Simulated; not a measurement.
# F on a two-dimensional sheet of WS₂ of the 1T type: a line through an energy map

One line of a two-coordinate grid on F on a two-dimensional sheet of WS₂ of the 1T type (3 atoms of substrate and one adsorbate in a 1 × 1 cell): height of F4 above the plane of S2 is varied, at position of F4 along the long diagonal of the hexagonal surface cell, from above S2 = 1.83 Å.

Method: DFT PBE+D3(BJ), scalar-relativistic, plane waves, PAW.

29 further runs of the same task are left out: 29 set aside as unsound or not needed. Runs told in other sessions of the task aren't counted.

### 1 The starting structure

It takes space group P3m1 (No. 156, trigonal). Conventional cell: a = 3.169 Å, b = 3.169 Å, c = 20.186 Å, α = 90.00°, β = 90.00°, γ = 120.00°. Around W (site symmetry 3m) lie 3 F at 2.24 Å and 6 S at 2.43 Å. S (site symmetry 3m) has 3 F at 1.85 Å and 3 W at 2.43 Å in its first shell of neighbours. S (site symmetry 3m) has 3 W at 2.43 Å in its first shell of neighbours. F (site symmetry 3m) is surrounded by 3 S at 1.85 Å and 3 W at 2.24 Å.

As a file:

```xyz
4
Lattice="3.1687 0.0000 0.0000 -1.5843 2.7442 0.0000 0.0000 0.0000 20.1857" Properties=species:S:1:pos:R:3 pbc="T T T"
W     0.0000    0.0000    5.5929
S     0.0000    1.8294    7.1857
S     1.5843    0.9147    4.0000
F     1.5843    0.9147    6.8857
```

This is the geometry of the first run shown, built on a cell relaxed beforehand with the same method.

### 2 Plan of the line

Atoms count from 1 in the order of the input.

F is moved along a line over the surface and along the normal, above a rigid substrate.

- position of F4 along the long diagonal of the hexagonal surface cell, from above S2: 9 values from 0.00 to 4.88 Å, periodic
- height of F4 above the plane of S2: 8 values from −0.30 to 3.37 Å

Nothing else is relaxed. Points are written as (first, second).

### 3 Point (1.83 Å, −0.30 Å)

A dipole layer in the vacuum cancels the field that periodic copies would set up if the slab's two faces differ.

input.yaml

```yaml
crystal:
  lattice:
    - [3.1686762138, 0.0, 0.0]
    - [-1.5843381069, 2.7441540975, 0.0]
    - [0.0, 0.0, 20.185733889]
  atoms:
    - { symbol: W, position: [0.0, 0.0, 0.2770702802] }
    - { symbol: S, position: [0.3333333333, 0.6666666667, 0.3559808094] }
    - { symbol: S, position: [0.6666666667, 0.3333333333, 0.1981597509] }
    - { symbol: F, position: [0.6666666667, 0.3333333333, 0.3411188281], spin: 1.0 }
basis:
  ecutwfc: 420
kpoints:
  mp_grid: { grid: [9, 9, 1] }
hamiltonian:
  xc: pbe
  pseudopotentials: { kind: paw, paw: { folder: soft_1 } }
  dispersion: d3bj
scf:
  occupations: { method: gaussian, width: 0.1 }
output:
  forces: true
  eigenvalues: true
  populations: true
magnetization:
  spin_polarized: true
efield:
  axis: 3
  dipole_correction: true
  ramp_width: 0.04
```

The run is started by

```
dft run input.yaml --threads 1 --pin off --max-ram 3072MiB --backend cpu --events-out ev --progress --plain --runs-dir out
```

What it wrote, cut to the lines that bear on the results:

```text
Warning: RAYON_NUM_THREADS=1 ignored (pool sized by the plan → 1); use --threads N
[...]
Pseudopotentials: kind: paw
Pseudopotential: W, paw, valence charge 14, recommended cutoff 420 eV (normal), <dir>
Pseudopotential: S, paw, valence charge 6, recommended cutoff 420 eV (normal), <dir>
Pseudopotential: F, paw, valence charge 7, recommended cutoff 420 eV (normal), <dir>
Functional definition: PBE
[...]
Crystal: 4 atoms, lattice volume = 175.522 Å³
Basis set: ecut = 420 eV, 3415 PW (Γ), exchange–correlation on 48×48×270 points (8 copies of the dense FFT grid, shifted against one another)
Bands: 21, of which v1, the nominal top of the filled ones, is band 17 counted from 1 (16 counted from 0)
Symmetry: 6 space group operations
k-points: 12 of 81 (time reversal used)
[...]
Starting moments: Σ|m| = 1 μB on 1 of 4 sites
[...]
SCF iter   1: F=—  HF=-12991.597926 eV  |F-HF|=—  |Δ(HF+E_count)|=         —  Δρ=3.32e-2 (↑2.69e-2 ↓3.32e-2)  dr2=2.39e0  dr2_m=1.07e0  M=0.080 μB ∫|m|=0.128 μB  β_m=0.33  ethr=3.10e-3  p=-0.000 e·Å  D=-1.96e-7 V/Å  ΔV_dip=0.00 eV  dr2_dipole=2.10e-1  V_vac-E_F(+/−)=5.33/5.33 eV  [...]
spin=Collinear: LDOS preconditioning applied to the charge; magnetization (m = ρ↑ − ρ↓) channel mixes plain (no charge-response kernel on spin).
[...]
density mixer auto → msr1: a metal under ldos (density of states about μ 1.46 of a free-electron gas's, 12 screened modes)
[...]
SCF iter  14: F=-12991.889320 eV  HF=-12991.889320 eV  |F-HF|=2.38e-10  |Δ(HF+E_count)|=   6.24e-9  Δρ=3.31e-7 (↑2.05e-7 ↓3.31e-7)  dr2=1.43e-9  dr2_m=2.00e-11  M=-0.000 μB ∫|m|=0.000 μB  ethr=3.02e-11  p=0.014 e·Å  D=1.45e-2 V/Å  ΔV_dip=-0.29 eV  dr2_dipole=6.09e-11  [...]
WARN: the starting moments were not kept: the SCF closed with an absolute magnetisation of 1.2e-5 μB, where they sum to 1 μB in size (1 site). That is at most 0.1 of that sum. Measured as dr2_m measures the in/out step, that magnetisation stands 1.8e-11 eV from none, at or under the [...]
SCF converged after 14 iterations
Magnetization: -0.0000 μB (16.5000 up, 16.5000 down)
Absolute magnetization: 0.0000 μB (∫|ρ↑−ρ↓|, with the PAW one-centre terms)
Spin contamination: 0.0000 ħ² per cell (⟨S²⟩ above its minimum at these occupations)
Per-site moments (μB) at R_I (Å): [(3.3632250642734994e-6, 0.9240682487846854), (-1.8805617295566097e-6, 0.7647216351997997), (-1.5330562060184464e-6, 1.000604730317466), (-6.816797342437443e-7, 0.7647216351997997)]
Free energy (F): -12991.889320 eV
[...]
E sigma→0 (E₀):  -12991.879083 eV
Entropy (-TS):   -0.020474 eV (-5.119 meV/atom)
Fermi energy:    1.172782 eV
Dipole field:    D = 0.014471 V/Å  (p = 0.014037 e·Å, saw-weighted, corrected)
Work function:   Φ+ = 4.3098 eV   Φ− = 4.6020 eV
Levels:          The Fermi level and band energies are counted from a zero that moves with the ramp; work functions are not
[...]
--- Forces (eV/Å), atoms counted from 1 ---
  atom   1  W     -0.00000000    -0.00000000    -3.89833019
  atom   2  S      0.00000000     0.00000000     3.00738981
  atom   3  S     -0.00000000    -0.00000000     0.35865274
  atom   4  F      0.00000000     0.00000000     0.53229725
[...]
--- Band table (eV; the first three rows and the last of 24) ---
[... band rows left out ...]
[...]
--- Löwdin populations: 4 sites ---
  site symbol       q [e]    m [muB]
     0      W     13.5200     0.0000
     1      S      5.6622    -0.0000
     2      S      6.0941    -0.0000
     3      F      7.3533    -0.0000
  spilling = 0.011224 (of n_electrons = 33.000000)
```

Run time: 29 s. Hardware: 1 thread of Arm Neoverse N1, shared host; peak memory 0.4 GiB.

Read from this run: work function 4.31 eV (top face), 4.60 eV (bottom face); dipole along +c 0.014 e·Å per cell.

### 4 Grid point (1.83 Å, 0.22 Å)

Changes to input.yaml since step 3:

```diff
@@ -9,3 +9,3 @@
     - { symbol: S, position: [0.6666666667, 0.3333333333, 0.1981597509] }
-    - { symbol: F, position: [0.6666666667, 0.3333333333, 0.3411188281], spin: 1.0 }
+    - { symbol: F, position: [0.6666666667, 0.3333333333, 0.3668795957], spin: 1.0 }
 basis:
```

The run is started by

```
dft run input.yaml --threads 1 --pin off --max-ram 3072MiB --backend cpu --events-out ev --progress --plain --runs-dir out
```

What it wrote, cut to the lines that bear on the results:

```text
[...]
WARN: the starting moments were not kept: the SCF closed with an absolute magnetisation of 1.3e-5 μB, where they sum to 1 μB in size (1 site). That is at most 0.1 of that sum. Measured as dr2_m measures the in/out step, that magnetisation stands 3.3e-11 eV from none, at or under the [...]
this state was not tested for a lower state beside it, because the mixer in use, unlike msr1, does not test its closes by its own steps (another_mixer; see scf.mixing.algorithm and scf.lower_state_search)
SCF converged after 15 iterations
Magnetization: 0.0000 μB (16.5000 up, 16.5000 down)
Absolute magnetization: 0.0000 μB (∫|ρ↑−ρ↓|, with the PAW one-centre terms)
Spin contamination: 0.0000 ħ² per cell (⟨S²⟩ above its minimum at these occupations)
Per-site moments (μB) at R_I (Å): [(-1.9581732926980215e-6, 1.0006047297706897), (1.1844582729722393e-6, 0.760079390183937), (1.7500016197374203e-6, 1.000604730317466), (2.3639338299908504e-6, 0.760079390183937)]
Free energy (F): -12993.409501 eV
[...]
E sigma→0 (E₀):  -12993.403915 eV
Entropy (-TS):   -0.011173 eV (-2.793 meV/atom)
Fermi energy:    1.046655 eV
Dipole field:    D = 0.024300 V/Å  (p = 0.023570 e·Å, saw-weighted, corrected)
Work function:   Φ+ = 4.2752 eV   Φ− = 4.7658 eV
Levels:          The Fermi level and band energies are counted from a zero that moves with the ramp; work functions are not
[...]
--- Forces (eV/Å), atoms counted from 1 ---
  atom   1  W      0.00000000     0.00000000    -4.30115710
  atom   2  S      0.00000000     0.00000000    -0.58717015
  atom   3  S      0.00000000    -0.00000000     0.32913003
  atom   4  F      0.00000000     0.00000000     4.55919815
[...]
--- Band table (eV; the first three rows and the last of 24) ---
  k-point 0 ↑: bands = ["-73.4601", "-37.6969", "-37.6969", "-37.6522", "-26.5151", "-14.1426", "-11.6501", "-8.6267", "-8.6267", "-7.6885", "-5.0491", "-2.9179", "-2.9179", "-1.4251", "-0.1193", "-0.1193", "0.5056", "1.0131", "1.0131", "4.7332", "4.8145"]
[...]
--- Löwdin populations: 4 sites ---
  site symbol       q [e]    m [muB]
     0      W     13.6530    -0.0000
     1      S      5.5099     0.0000
     2      S      6.0697     0.0000
     3      F      7.3927     0.0000
  spilling = 0.011355 (of n_electrons = 33.000000)
```

Wall time 29 s (1 thread of Arm Neoverse N1, shared host); peak memory 0.4 GiB.

Read from this run: work function 4.28 eV (top face), 4.77 eV (bottom face); dipole along +c 0.024 e·Å per cell.

### 5 Grid point (1.83 Å, 0.74 Å)

Changes to input.yaml since step 4:

```diff
@@ -9,3 +9,3 @@
     - { symbol: S, position: [0.6666666667, 0.3333333333, 0.1981597509] }
-    - { symbol: F, position: [0.6666666667, 0.3333333333, 0.3668795957], spin: 1.0 }
+    - { symbol: F, position: [0.6666666667, 0.3333333333, 0.3926403634], spin: 1.0 }
 basis:
```

The run is started by

```
dft run input.yaml --threads 1 --pin off --max-ram 3072MiB --backend cpu --events-out ev --progress --plain --runs-dir out
```

What it wrote, cut to the lines that bear on the results:

```text
[...]
WARN: the starting moments were not kept: the SCF closed with an absolute magnetisation of 3.8e-6 μB, where they sum to 1 μB in size (1 site). That is at most 0.1 of that sum. Measured as dr2_m measures the in/out step, that magnetisation stands 3.4e-12 eV from none, at or under the [...]
SCF converged after 13 iterations
Magnetization: -0.0000 μB (16.5000 up, 16.5000 down)
Absolute magnetization: 0.0000 μB (∫|ρ↑−ρ↓|, with the PAW one-centre terms)
Spin contamination: 0.0000 ħ² per cell (⟨S²⟩ above its minimum at these occupations)
Per-site moments (μB) at R_I (Å): [(-1.5901697167397371e-7, 1.0006047297706897), (-5.937419847382652e-7, 0.8140409570600117), (-1.1049341710354701e-8, 1.000604730317466), (-5.323823507656912e-7, 0.8140409570600117)]
Free energy (F): -12996.440807 eV
[...]
E sigma→0 (E₀):  -12996.433947 eV
Entropy (-TS):   -0.013720 eV (-3.430 meV/atom)
Fermi energy:    -0.135658 eV
Dipole field:    D = -0.057707 V/Å  (p = -0.055976 e·Å, saw-weighted, corrected)
Work function:   Φ+ = 6.3880 eV   Φ− = 5.2232 eV
Levels:          The Fermi level and band energies are counted from a zero that moves with the ramp; work functions are not
[...]
--- Forces (eV/Å), atoms counted from 1 ---
  atom   1  W      0.00000000    -0.00000000    -2.92949526
  atom   2  S     -0.00000000     0.00000000    -3.17650193
  atom   3  S      0.00000000    -0.00000000     0.31430692
  atom   4  F      0.00000000     0.00000000     5.79168635
[...]
--- Band table (eV; the first three rows and the last of 24) ---
  k-point 0 ↑: bands = ["-74.1427", "-38.3213", "-38.3213", "-38.3161", "-24.3885", "-14.9249", "-13.0043", "-6.4257", "-6.0419", "-6.0419", "-4.3901", "-3.4054", "-3.4054", "-2.4717", "-0.3025", "-0.3025", "-0.1647", "0.1699", "0.1699", "4.1469", "4.1469"]
[...]
--- Löwdin populations: 4 sites ---
  site symbol       q [e]    m [muB]
     0      W     13.6396    -0.0000
     1      S      5.4600    -0.0000
     2      S      6.0803    -0.0000
     3      F      7.4562    -0.0000
  spilling = 0.011029 (of n_electrons = 33.000000)
```

Run time: 27 s. Hardware: 1 thread of Arm Neoverse N1, shared host; peak memory 0.4 GiB.

Read from this run: work function 6.39 eV (top face), 5.22 eV (bottom face); dipole along +c -0.056 e·Å per cell.

(Part 1 of 2 ends here.)
